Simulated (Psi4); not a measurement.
# TPSSh/def2-SVPD (density fitting, sweep point 3) run of CH6OSSi (SMILES C[SiH](O)S)

We compute energy and gradient of CH6OSSi. The job is set up through a Python script.

The calculation is run with Psi4 1.11.

6 further runs of the same task are left out: 1 that didn't finish, 5 set aside as unsound or not needed.

**1. Starting point**

CH6OSSi has 10 atoms, charge 0, and is taken as a singlet. As SMILES, `C[SiH](O)S`. The coordinates come from a PBE0-D4/def2-TZVP relaxation. This is one conformer, not always the lowest.

Bond lengths: C1–Si2 1.852 Å, Si2–O3 1.646 Å, Si2–S4 2.141 Å, C1–H5 1.092 Å, C1–H6 1.093 Å, C1–H7 1.092 Å, Si2–H8 1.487 Å, O3–H9 0.959 Å, S4–H10 1.345 Å. Some angles: C1–Si2–O3 105.8°, C1–Si2–S4 113.0°, O3–Si2–S4 112.0°, C1–Si2–H8 112.4°, O3–Si2–H8 111.7°, S4–Si2–H8 102.1°, Si2–C1–H5 110.6°, Si2–C1–H6 110.2°, Si2–C1–H7 110.7°, Si2–O3–H9 116.8°.

**2. Energy and forces at TPSSh/def2-SVPD (density fitting, sweep point 3)**

Contents of ch6ossi.py:

```python
import psi4

psi4.set_memory(1600000000)
psi4.set_num_threads(1)
psi4.set_output_file('output.dat', False)

m = psi4.geometry("""
C     -0.953400     0.912900    -0.368400
Si    -0.031700    -0.579100     0.226500
O      0.661100    -0.139100     1.653400
S      1.417200    -1.286300    -1.182600
H     -1.481700     0.692300    -1.297900
H     -1.681600     1.230200     0.382200
H     -0.267500     1.743800    -0.548700
H     -0.914800    -1.764500     0.386800
H      1.285100    -0.756400     2.039200
H      2.050600    -0.105000    -1.287800
symmetry c1
""")

psi4.set_options(dict(basis='def2-SVPD', scf_type='df', scf_initial_accelerator='none'))

e, wfn = psi4.gradient("TPSSH", return_wfn=True)
print('gradient / Eh bohr^-1')
print(e.np.round(6))
print(f'energy = {wfn.energy():.10f} Eh')
```

Started as:

```bash
$ python ch6ossi.py
```

output.dat:

```text
[...]
  Running in c1 symmetry.
[...]
  Nuclear repulsion =  225.642268544920796
[...]
  Multiplicity = 1
[...]
  Nalpha       = 25
  Nbeta        = 25
[...]
    Number of basis functions: 142
[...]
   @DF-RKS iter   1:  -804.06080318632439   -4.65327e-02   6.64591e-03 DIIS
[...]
   @DF-RKS iter  12:  -804.46459810207011   -1.22782e-11   3.39986e-09 DIIS
[...]
    Orbital Energies [Eh]
    ---------------------
    Doubly Occupied:
       1A    -88.704198     2A    -66.024847     3A    -19.077436
       4A    -10.120659     5A     -7.868026     6A     -5.824322
       7A     -5.820542     8A     -5.815906     9A     -5.256051
      10A     -3.609644    11A     -3.607757    12A     -3.605721
      13A     -0.980487    14A     -0.717435    15A     -0.681582
      16A     -0.538014    17A     -0.462132    18A     -0.405838
      19A     -0.395064    20A     -0.382675    21A     -0.364964
      22A     -0.354874    23A     -0.306555    24A     -0.295752
      25A     -0.253625
[...]
  @DF-RKS Final Energy:  -804.46459810207011
   => Energetics <=
    Nuclear Repulsion Energy =            225.6422685449207961
    One-Electron Energy =               -1558.4952245139761544
    Two-Electron Energy =                 585.2395179854870548
    DFT Exchange-Correlation Energy =     -56.8511601185018591
    Empirical Dispersion Energy =           0.0000000000000000
    VV10 Nonlocal Energy =                  0.0000000000000000
    Total Energy =                       -804.4645981020701129
[...]
 Multipole Moments:
 ------------------------------------------------------------------------------------
     Multipole            Electronic (a.u.)      Nuclear  (a.u.)        Total (a.u.)
 ------------------------------------------------------------------------------------
 L = 1.  Multiply by 2.5417464519 to convert [e a0] to [Debye]
 Dipole X            :          3.4503785           -3.4766033           -0.0262249
 Dipole Y            :         -3.5693651            3.8004315            0.2310664
 Dipole Z            :         -0.1084160            0.2664802            0.1580642
 Magnitude           :                                                    0.2811827
[...]
  -Total Gradient:
     Atom            X                  Y                   Z
    ------   -----------------  -----------------  -----------------
       1       -0.000296862558     0.000583586269    -0.000008568465
       2        0.012159204657     0.007041385854     0.011564946184
       3       -0.004883678943    -0.008097885899    -0.014507700898
       4       -0.002926586913     0.006365223720     0.004332546340
       5        0.002852784863     0.000700030173     0.004611461361
       6        0.003727389261    -0.001830511013    -0.003653967440
       7       -0.002994480955    -0.004547750024     0.001011337660
       8        0.000273580805     0.000419636960    -0.000125654597
       9       -0.004715359376     0.003455312173    -0.004351576343
      10       -0.003064761145    -0.003999147744     0.001098586760
[...]
```

On the terminal:

```text
gradient / Eh bohr^-1
[[-2.9700e-04  5.8400e-04 -9.0000e-06]
 [ 1.2159e-02  7.0410e-03  1.1565e-02]
 [-4.8840e-03 -8.0980e-03 -1.4508e-02]
 [-2.9270e-03  6.3650e-03  4.3330e-03]
 [ 2.8530e-03  7.0000e-04  4.6110e-03]
 [ 3.7270e-03 -1.8310e-03 -3.6540e-03]
 [-2.9940e-03 -4.5480e-03  1.0110e-03]
 [ 2.7400e-04  4.2000e-04 -1.2600e-04]
 [-4.7150e-03  3.4550e-03 -4.3520e-03]
 [-3.0650e-03 -3.9990e-03  1.0990e-03]]
energy = -804.4645981021 Eh
```

Run time: 26 s. Hardware: 1 thread of AMD EPYC 9R45 (Zen 5), shared host; peak memory 1.2 GiB.

**3. Outcome**

At TPSSh/def2-SVPD (density fitting, sweep point 3):

```
                quantity          value
            total energy  -804.46460 Eh
           dipole moment         0.71 D
             HOMO energy       -6.90 eV
             LUMO energy       -0.11 eV
           HOMO–LUMO gap        6.79 eV
largest force on an atom     0.936 eV/Å
```

What this shows: The largest force is 0.94 eV/Å: the shape isn't a stationary point for this species at this level.
